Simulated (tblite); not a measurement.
**CH3F2InO (SMILES C[O][In]([F])[F]): levels of theory compared**

Aim: a comparison of 3 runs (GFN1-xTB, GFN2-xTB, IPEA1-xTB) of CH3F2InO. 

The calculation is run with tblite 0.8.0.

29 further runs of the same task are left out: 29 set aside as unsound or not needed.

## (1) Starting point

CH3F2InO: 8 atoms, total charge 0, spin state singlet. As SMILES, `C[O][In]([F])[F]`. The O2–In3 distance was set to 2.540 Å, away from the relaxed value.

Bond lengths: C1–O2 1.414 Å, In3–F4 1.936 Å, In3–F5 1.924 Å, C1–H6 1.094 Å, C1–H7 1.096 Å, C1–H8 1.096 Å. Angles: F4–In3–F5 115.1°, O2–C1–H6 107.1°, O2–C1–H7 112.6°, O2–C1–H8 112.6°, H6–C1–H7 108.0°, H6–C1–H8 108.1°, H7–C1–H8 108.2°.

## (2) Energy and gradient at GFN1-xTB (run 1)

File start.xyz:

```xyz
8

C     -0.413918    -0.867403     1.666766
O      0.338282     0.261997     1.267566
In     0.524700     0.940200    -1.172900
F     -0.354700    -0.064400    -2.575300
F      1.533100     2.465400    -1.771400
H     -0.334218    -0.938403     2.755066
H     -0.033218    -1.800403     1.236966
H     -1.475118    -0.779403     1.409066
```

File script.py:

```python
import json
import numpy as np
from ase.io import read
from tblite.ase import TBLite
from ase.units import kcal, mol as mol_
from ase.units import Debye

system = read("start.xyz")
start = system.get_positions()

system.calc = TBLite(method="GFN1-xTB", charge=0, accuracy=0.1)
print(f"Energy: {system.get_potential_energy() / (kcal / mol_):.6f} kcal/mol")
print(f"Dipole: {np.linalg.norm(system.get_dipole_moment()) / Debye:.4f} D")
print("Charges:", np.round(system.get_charges(), 4))
print("Forces (eV/angstrom):")
for a, F in zip(system, system.get_forces()):
    print(f"{a.symbol:<2} {F[0]:11.6f} {F[1]:11.6f} {F[2]:11.6f}")
json.dump(dict(energy=system.get_potential_energy(), forces=system.get_forces().tolist(), dipole=system.get_dipole_moment().tolist(), charges=system.get_charges().tolist(),
               symbols=system.get_chemical_symbols(), start=start.tolist(), final=system.positions.tolist()), open("results.json", "w"))
```

Command:

```bash
$ python script.py
```

Log:

```text
------------------------------------------------------------
  cycle        total energy    energy error   density error
------------------------------------------------------------
      1     -19.87881780611  -1.9938483E+01   5.8575563E-01
      2     -20.20204799979  -3.2323019E-01   2.3747264E-01
      3     -20.18076706005   2.1280940E-02   1.4905519E-01
      4     -20.10975105939   7.1016001E-02   1.6161413E-01
      5     -20.20132738877  -9.1576329E-02   5.3693782E-02
      6     -20.21031604083  -8.9886521E-03   1.9671232E-02
      7     -20.21153608074  -1.2200399E-03   6.4137911E-03
      8     -20.21130845066   2.2763007E-04   1.0750079E-02
      9     -20.21163353879  -3.2508813E-04   1.9705572E-03
     10     -20.21164378376  -1.0244970E-05   6.7263933E-04
     11     -20.21164521599  -1.4322304E-06   3.5857150E-05
     12     -20.21164522038  -4.3908557E-09   2.6678658E-06
     13     -20.21164522040  -1.9710455E-11   5.4921201E-07
------------------------------------------------------------

 total:                                   0.009 sec
Energy: -12682.998859 kcal/mol
Dipole: 2.5773 D
Charges: [ 0.1859 -0.4818  0.7567 -0.2806 -0.2677  0.0543  0.0166  0.0166]
Forces (eV/angstrom):
C     0.578584    0.973423   -0.919989
O    -0.479344   -0.463935   -1.241357
In   -0.251171   -0.717455    2.131535
F     0.034375    0.058618   -0.058928
F     0.017163    0.042572   -0.107797
H     0.115243    0.145642    0.106384
H     0.103860   -0.099132    0.031038
H    -0.118711    0.060267    0.059115
```

Wall time 1.3 s (1 thread of Intel Xeon at 2.70GHz, shared host).

## (3) Energy and gradient at GFN2-xTB (run 2)

File run.py:

```python
# GFN2-xTB energy and gradient with ASE
import json
import numpy as np
from ase import Atoms
from ase.units import Bohr
from tblite.ase import TBLite
from ase.units import Hartree
from ase.units import Debye

atoms = Atoms(["C", "O", "In", "F", "F", "H", "H", "H"], positions=Bohr * np.array([
    [-0.782192, -1.639154, 3.149731],
    [0.639260, 0.495103, 2.395353],
    [0.991539, 1.776721, -2.216460],
    [-0.670286, -0.121698, -4.866612],
    [2.897139, 4.658931, -3.347461],
    [-0.631580, -1.773325, 5.206320],
    [-0.062773, -3.402269, 2.337527],
    [-2.787569, -1.472858, 2.662749],
]))
start = atoms.get_positions()

atoms.calc = TBLite(method="GFN2-xTB", multiplicity=1, accuracy=0.1)
print(f"Potential energy: {atoms.get_potential_energy() / Hartree:.6f} Eh")
print(f"Dipole: {np.linalg.norm(atoms.get_dipole_moment()) / Debye:.4f} D")
print("Charges:", np.round(atoms.get_charges(), 4))
print("Forces (eV/angstrom):")
for a, F in zip(atoms, atoms.get_forces()):
    print(f"{a.symbol:<2} {F[0]:11.6f} {F[1]:11.6f} {F[2]:11.6f}")
json.dump(dict(energy=atoms.get_potential_energy(), forces=atoms.get_forces().tolist(), dipole=atoms.get_dipole_moment().tolist(), charges=atoms.get_charges().tolist(),
               symbols=atoms.get_chemical_symbols(), start=start.tolist(), final=atoms.positions.tolist()), open("results.json", "w"))
```

Command:

```bash
$ python run.py
```

Log:

```text
------------------------------------------------------------
  cycle        total energy    energy error   density error
------------------------------------------------------------
      1     -17.80452618752  -1.7864624E+01   4.8980681E-01
      2     -18.14428820404  -3.3976202E-01   2.9587945E-01
      3     -18.25141440474  -1.0712620E-01   3.1629678E-01
      4     -18.34243569762  -9.1021293E-02   2.1537577E-01
      5     -18.43848790975  -9.6052212E-02   8.4250041E-02
      6     -18.44771068898  -9.2227792E-03   5.1981113E-02
      7     -18.44802720806  -3.1651908E-04   2.8762814E-02
      8     -18.45055122690  -2.5240188E-03   7.7264113E-03
      9     -18.45015925329   3.9197361E-04   1.3257310E-02
     10     -18.45069850336  -5.3925007E-04   4.3115093E-03
     11     -18.45072153144  -2.3028075E-05   3.3209427E-03
     12     -18.45076217819  -4.0646757E-05   8.0726197E-04
     13     -18.45076421945  -2.0412527E-06   1.8492812E-04
     14     -18.45076431903  -9.9582781E-08   8.9375137E-05
     15     -18.45076434843  -2.9398876E-08   4.3223033E-06
     16     -18.45076434838   4.9709570E-11   4.8322774E-06
     17     -18.45076434845  -7.3185902E-11   6.7488937E-07
------------------------------------------------------------

 total:                                   0.008 sec
Potential energy: -18.450764 Eh
Dipole: 4.5488 D
Charges: [ 0.0338 -0.3068  0.498  -0.2584 -0.2396  0.1246  0.0742  0.0742]
Forces (eV/angstrom):
C     0.586843    1.010995   -1.078337
O    -0.767207   -0.979602   -0.596997
In   -0.204029   -0.653281    2.146866
F    -0.261811   -0.296902   -0.428929
F     0.311747    0.479119   -0.229020
H     0.169055    0.231269    0.050736
H     0.204242    0.017323    0.052609
H    -0.038838    0.191078    0.083072
```

Wall time 0.37 s (1 thread of Intel Xeon at 2.70GHz, shared host).

## (4) Energy and forces at IPEA1-xTB (run 3)

File xtb_job.py:

```python
# IPEA1-xTB energy and gradient
import json
import numpy as np
from tblite.interface import Calculator

symbols = ["C", "O", "In", "F", "F", "H", "H", "H"]
numbers = np.array([6, 8, 49, 9, 9, 1, 1, 1])
positions = np.array([
    [-0.413918, -0.867403, 1.666766],
    [0.338282, 0.261997, 1.267566],
    [0.524700, 0.940200, -1.172900],
    [-0.354700, -0.064400, -2.575300],
    [1.533100, 2.465400, -1.771400],
    [-0.334218, -0.938403, 2.755066],
    [-0.033218, -1.800403, 1.236966],
    [-1.475118, -0.779403, 1.409066],
]) / 0.52917721

xtb = Calculator("IPEA1-xTB", numbers, positions, charge=0, uhf=0)
xtb.set("accuracy", 0.1)
xtb.add("spin-polarization", 1.0)
sp = xtb.singlepoint()

print(f"Energy: {sp.get('energy') * 2625.4996:.8f} kJ/mol")
eps = np.atleast_2d(sp.get("orbital-energies")) * 27.211386
occ = np.atleast_2d(sp.get("orbital-occupations"))
filled = occ.sum(axis=0) if eps.shape[0] == 1 else occ[0]
homo = np.nonzero(filled > 0.5)[0].max()
print(f"HOMO {eps[0, homo]:.4f} eV")
if homo + 1 < eps.shape[1]:
    print(f"LUMO {eps[0, homo + 1]:.4f} eV, gap {eps[0, homo + 1] - eps[0, homo]:.4f} eV")
mu = sp.get("dipole") * 2.541746
print(f"Dipole moment: {np.linalg.norm(mu):.4f} D, components " + " ".join(f"{c:.4f}" for c in mu))
q = sp.get("charges")
g = sp.get("gradient")
print("atom     charge      dE/dx        dE/dy        dE/dz   (Eh/bohr)")
for i, s in enumerate(symbols):
    print(f"{s:<2}{i + 1:<3} {q[i]:9.4f} {g[i, 0]:12.7f} {g[i, 1]:12.7f} {g[i, 2]:12.7f}")
print(f"gradient norm {np.linalg.norm(g):.6f} Eh/bohr")
out = {k: np.asarray(sp.get(k)).tolist() for k in ("energy", "gradient", "charges", "dipole", "orbital-energies", "orbital-occupations")}
out.update(symbols=symbols, positions=(positions * 0.529177210903).tolist())
json.dump(out, open("results.json", "w"))
```

Command:

```bash
$ python xtb_job.py
```

Log:

```text
------------------------------------------------------------
  cycle        total energy    energy error   density error
------------------------------------------------------------
      1     -20.59047132547  -2.0677372E+01   3.8020894E-01
      2     -20.75999177278  -1.6952045E-01   2.1936839E-01
      3     -20.84895468281  -8.8962910E-02   1.8428722E-01
      4     -21.05473942260  -2.0578474E-01   6.6325540E-02
      5     -21.06902561745  -1.4286195E-02   1.0808014E-02
      6     -21.06987386218  -8.4824472E-04   9.6497534E-03
      7     -21.07057212284  -6.9826066E-04   3.8408181E-03
      8     -21.07069871206  -1.2658922E-04   8.0800539E-04
      9     -21.07069998554  -1.2734865E-06   7.6500617E-04
     10     -21.07070583343  -5.8478899E-06   9.3191718E-05
     11     -21.07070592864  -9.5202925E-08   2.3105857E-05
     12     -21.07070593230  -3.6664431E-09   7.6566149E-06
     13     -21.07070593151   7.9073104E-10   1.1594239E-05
     14     -21.07070593272  -1.2053434E-09   4.3695523E-07
------------------------------------------------------------

 total:                                   0.021 sec
Energy: -55321.12999807 kJ/mol
HOMO -12.5316 eV
LUMO -10.7106 eV, gap 1.8210 eV
Dipole moment: 3.1591 D, components -1.2700 -2.1220 1.9658
atom     charge      dE/dx        dE/dy        dE/dz   (Eh/bohr)
C 1      0.0388   -0.0085809   -0.0151957    0.0180658
O 2     -0.2814    0.0048825   -0.0023744    0.0543011
In3      0.5362    0.0060389    0.0183655   -0.0577401
F 4     -0.2355   -0.0070577   -0.0084940   -0.0087270
F 5     -0.2262    0.0074069    0.0108249   -0.0021716
H 6      0.0847   -0.0023248   -0.0032146   -0.0005410
H 7      0.0417   -0.0003605    0.0001904   -0.0015549
H 8      0.0417   -0.0000045   -0.0001019   -0.0016322
gradient norm 0.087823 Eh/bohr
```

Wall time 0.32 s (1 thread of Intel Xeon at 2.70GHz, shared host).

## (5) Overview of the runs

```csv
run,level,spin polarization,energy (Eh),dipole moment (D),largest force (eV/Å),wall time
1,GFN1-xTB,–,-20.211645,2.58,2.263,1.3 s
2,GFN2-xTB,–,-18.450764,4.55,2.253,0.37 s
3,IPEA1-xTB,1,-21.070706,3.16,3.131,0.32 s
```

## (6) What came out

| quantity | value |
| --- | --- |
| run 3: total energy | -21.07071 Eh |
| run 3: dipole moment | 3.16 D |
| run 3: HOMO energy | -12.53 eV |
| run 3: LUMO energy | -10.71 eV |
| run 3: HOMO–LUMO gap | 1.82 eV |
| run 3: largest force on an atom | 3.131 eV/Å |

In words: The dipole moment (its size) runs from 2.58 D (GFN1-xTB) to 4.55 D (GFN2-xTB). Force-field and semi-empirical energies have zeros of their own, so their totals don't compare. All runs together took 1.9 s, the longest 1.3 s.
